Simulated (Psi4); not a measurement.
**SiNH3ClO (SMILES [NH][SiH](O)Cl): UDSD-PBEP86/def2-SVP (density fitting for correlation)**

What is the vertical ionisation energy of SiNH3ClO at UDSD-PBEP86/def2-SVP (density fitting for correlation)? 

Program for the calculation: Psi4 1.11.

3 further runs of the same task are left out: 2 that didn't finish, 1 set aside as unsound or not needed.

**1. The molecule**

The species is SiNH3ClO (7 atoms), meant as a doublet with charge 0. As SMILES, `[NH][SiH](O)Cl`. The coordinates come from a PBE0-D4/def2-TZVP relaxation. This is one conformer, not always the lowest.

Bond lengths: N1–Si2 1.738 Å, Si2–O3 1.624 Å, Si2–Cl4 2.056 Å, N1–H5 1.022 Å, Si2–H6 1.475 Å, O3–H7 0.960 Å. Angles: N1–Si2–O3 110.0°, N1–Si2–Cl4 103.5°, O3–Si2–Cl4 112.0°, N1–Si2–H6 116.4°, O3–Si2–H6 106.1°, Cl4–Si2–H6 109.1°, Si2–N1–H5 114.8°, Si2–O3–H7 118.0°.

**2. A single-point energy at UDSD-PBEP86/def2-SVP (density fitting for correlation)**

Input file input.json:

```json
{
 "schema_name": "qcschema_input",
 "schema_version": 1,
 "molecule": {
  "schema_name": "qcschema_molecule",
  "schema_version": 2,
  "symbols": ["N", "Si", "O", "Cl", "H", "H", "H"],
  "geometry": [-0.58562613, 2.10043059, -1.66125824, -0.13965076, -0.2159957, 0.62436551, 2.76958261, -1.19109438, 0.57598852, -2.62671931, -3.01203447, -0.41762947, -2.17601963, 3.16963763, -1.42919987, -0.65875853, 0.52950126, 3.25921065, 3.53303196, -1.50875734, -1.03783759],
  "molecular_charge": 0,
  "molecular_multiplicity": 2,
  "fix_symmetry": "c1"
 },
 "driver": "energy",
 "model": {
  "method": "dsd-pbep86",
  "basis": "def2-SVP"
 },
 "keywords": {
  "reference": "uks",
  "puream": true,
  "e_convergence": 1e-09,
  "d_convergence": 1e-08,
  "scf_type": "pk",
  "dft_radial_points": 99,
  "dft_spherical_points": 590,
  "num_frozen_docc": 12,
  "maxiter": 100
 }
}
```

Run with:

```
psi4 --qcschema input.json -n 1 --memory 2200MB
```

stdout:

```text
[...]
  Running in c1 symmetry.
[...]
  Nuclear repulsion =  216.933065398246697
[...]
  Multiplicity = 2
[...]
  Nalpha       = 25
  Nbeta        = 24
[...]
    Number of basis functions: 79
[...]
   @UKS iter   1:  -879.83127323542192   -5.78786e-01   7.28754e-03 DIIS/ADIIS
[...]
   @UKS iter  18:  -880.00964186510123   -2.95586e-12   3.92812e-09 DIIS
[...]
   @S^2 Observed:                7.552908877E-01
[...]
    Orbital Energies [Eh]
    ---------------------
    Alpha Occupied:
       1A   -103.636140     2A    -67.901195     3A    -20.074468
       4A    -15.163023     5A    -10.174266     6A     -7.745963
       7A     -7.742107     8A     -7.741901     9A     -5.902171
      10A     -4.098009    11A     -4.096543    12A     -4.095484
      13A     -1.234700    14A     -1.055721    15A     -1.002829
      16A     -0.708581    17A     -0.619808    18A     -0.557077
      19A     -0.532173    20A     -0.503668    21A     -0.476431
      22A     -0.445882    23A     -0.431813    24A     -0.420163
      25A     -0.406019
    Alpha Virtual:
[...]
  @UKS Final Energy:  -880.00964186510123
   => Energetics <=
    Nuclear Repulsion Energy =            216.9330653982466970
    One-Electron Energy =               -1647.7296096183049485
    Two-Electron Energy =                 569.4804509199643689
    DFT Exchange-Correlation Energy =     -18.6935485650073652
    Empirical Dispersion Energy =           0.0000000000000000
    VV10 Nonlocal Energy =                  0.0000000000000000
    Total Energy =                       -880.0096418651012300
[...]
 Multipole Moments:
 ------------------------------------------------------------------------------------
     Multipole            Electronic (a.u.)      Nuclear  (a.u.)        Total (a.u.)
 ------------------------------------------------------------------------------------
 L = 1.  Multiply by 2.5417464519 to convert [e a0] to [Debye]
 Dipole X            :         -2.3146216            2.2495956           -0.0650260
 Dipole Y            :         -3.1129606            3.5833792            0.4704186
 Dipole Z            :         -0.7807974            0.7165335           -0.0642639
 Magnitude           :                                                    0.4792201
[...]
```

The result, in JSON:

```text
{
 "driver": "energy",
 "model": {
  "method": "dsd-pbep86",
  "basis": "def2-SVP"
 },
 "success": true,
 "return_result": -880.295019005546,
 "properties": {
  "calcinfo_nbasis": 79,
  "calcinfo_nmo": 79,
  "calcinfo_nalpha": 25,
  "calcinfo_nbeta": 24,
  "calcinfo_natom": 7,
  "nuclear_repulsion_energy": 216.9330653982467,
  "return_energy": -880.295019005546,
  "scf_one_electron_energy": -1647.729609618305,
  "scf_two_electron_energy": 569.4804509199644,
  "scf_xc_energy": -18.693548565007365,
  "scf_dipole_moment": [-0.06502599500137407, 0.4704185849562723, -0.06426391348943372],
  "scf_total_energy": -880.0096418651012,
  "scf_iterations": 18
 }
}
```

Wall time 27 s (1 thread of AMD EPYC 7R43 (Zen 3), shared host); peak memory 1 GiB.

**3. The singlet cation, same level**

Input file calc.dat:

```
memory 2200 MB

molecule {
  1 1
  N
  Si 1 1.738152
  O 2 1.623875 1 109.98931
  Cl 2 2.055572 3 111.96506 1 114.5343
  H 1 1.021518 2 114.7605 3 -162.93405
  H 2 1.474843 3 106.05017 1 -126.59771
  H 3 0.959578 2 117.95891 6 -170.42345
  units angstrom
  symmetry c1
  no_reorient
  no_com
}

set globals {
  basis                def2-SVP
  puream               true
  e_convergence        1e-09
  d_convergence        1e-08
  scf_type             pk
  dft_radial_points    99
  dft_spherical_points 590
  num_frozen_docc      12
}

energy('dsd-pbep86')
print_variables()
```

Run with:

```
psi4 -i calc.dat -o calc.out -n 1
```

calc.out:

```text
[...]
  Running in c1 symmetry.
[...]
  Nuclear repulsion =  216.933092568797576
[...]
  Multiplicity = 1
[...]
  Nalpha       = 24
  Nbeta        = 24
[...]
    Number of basis functions: 79
[...]
   @RKS iter   1:  -879.45734018582220   -2.04852e-01   6.13379e-03 DIIS/ADIIS
[...]
   @RKS iter  18:  -879.57695605394292   -6.59384e-12   5.82426e-09 DIIS
[...]
    Orbital Energies [Eh]
    ---------------------
    Doubly Occupied:
       1A   -103.881945     2A    -68.137727     3A    -20.276979
       4A    -15.568264     5A    -10.417716     6A     -7.989344
       7A     -7.985158     8A     -7.984174     9A     -6.141103
      10A     -4.336855    11A     -4.335662    12A     -4.333433
      13A     -1.435202    14A     -1.356636    15A     -1.232542
      16A     -0.962834    17A     -0.886425    18A     -0.809250
      19A     -0.753040    20A     -0.719168    21A     -0.697800
      22A     -0.667328    23A     -0.639559    24A     -0.637305
[...]
  @RKS Final Energy:  -879.57695605394292
   => Energetics <=
    Nuclear Repulsion Energy =            216.9330925687975764
    One-Electron Energy =               -1635.4492187435887445
    Two-Electron Energy =                 557.5137642678380416
    DFT Exchange-Correlation Energy =     -18.5745941469897886
    Empirical Dispersion Energy =           0.0000000000000000
    VV10 Nonlocal Energy =                  0.0000000000000000
    Total Energy =                       -879.5769560539429222
[...]
 Multipole Moments:
 ------------------------------------------------------------------------------------
     Multipole            Electronic (a.u.)      Nuclear  (a.u.)        Total (a.u.)
 ------------------------------------------------------------------------------------
 L = 1.  Multiply by 2.5417464519 to convert [e a0] to [Debye]
 Dipole X            :         -2.6374231            3.5564486            0.9190254
 Dipole Y            :          2.0135527           -1.6725462            0.3410065
 Dipole Z            :         -0.2261593           -1.7230685           -1.9492278
 Magnitude           :                                                    2.1818300
[...]
```

Wall time 17 s (1 thread of AMD EPYC 7R43 (Zen 3), shared host); peak memory 0.99 GiB.

**4. Results**

Level: UDSD-PBEP86/def2-SVP (density fitting for correlation), 12 core orbitals frozen.

| quantity | value |
| --- | --- |
| doublet SiNH3ClO: total energy | -880.29502 Eh |
| doublet SiNH3ClO: HOMO energy (SCF part's orbitals) (highest over α and β) | -10.51 eV |
| doublet SiNH3ClO: LUMO energy (SCF part's orbitals) (lowest over α and β) | -0.21 eV |
| doublet SiNH3ClO: ⟨S²⟩ | 0.755 |
| singlet cation: total energy | -879.86752 Eh |
| singlet cation: HOMO energy (SCF part's orbitals) | -17.34 eV |
| singlet cation: LUMO energy (SCF part's orbitals) | -11.22 eV |
| singlet cation: HOMO–LUMO gap (SCF part's orbitals) | 6.12 eV |
| vertical ionisation energy (to the singlet cation) | 11.633 eV |

Removing an electron at fixed nuclei costs 11.63 eV (268 kcal/mol). Only the singlet of the ionised species was computed; a triplet could lie lower.
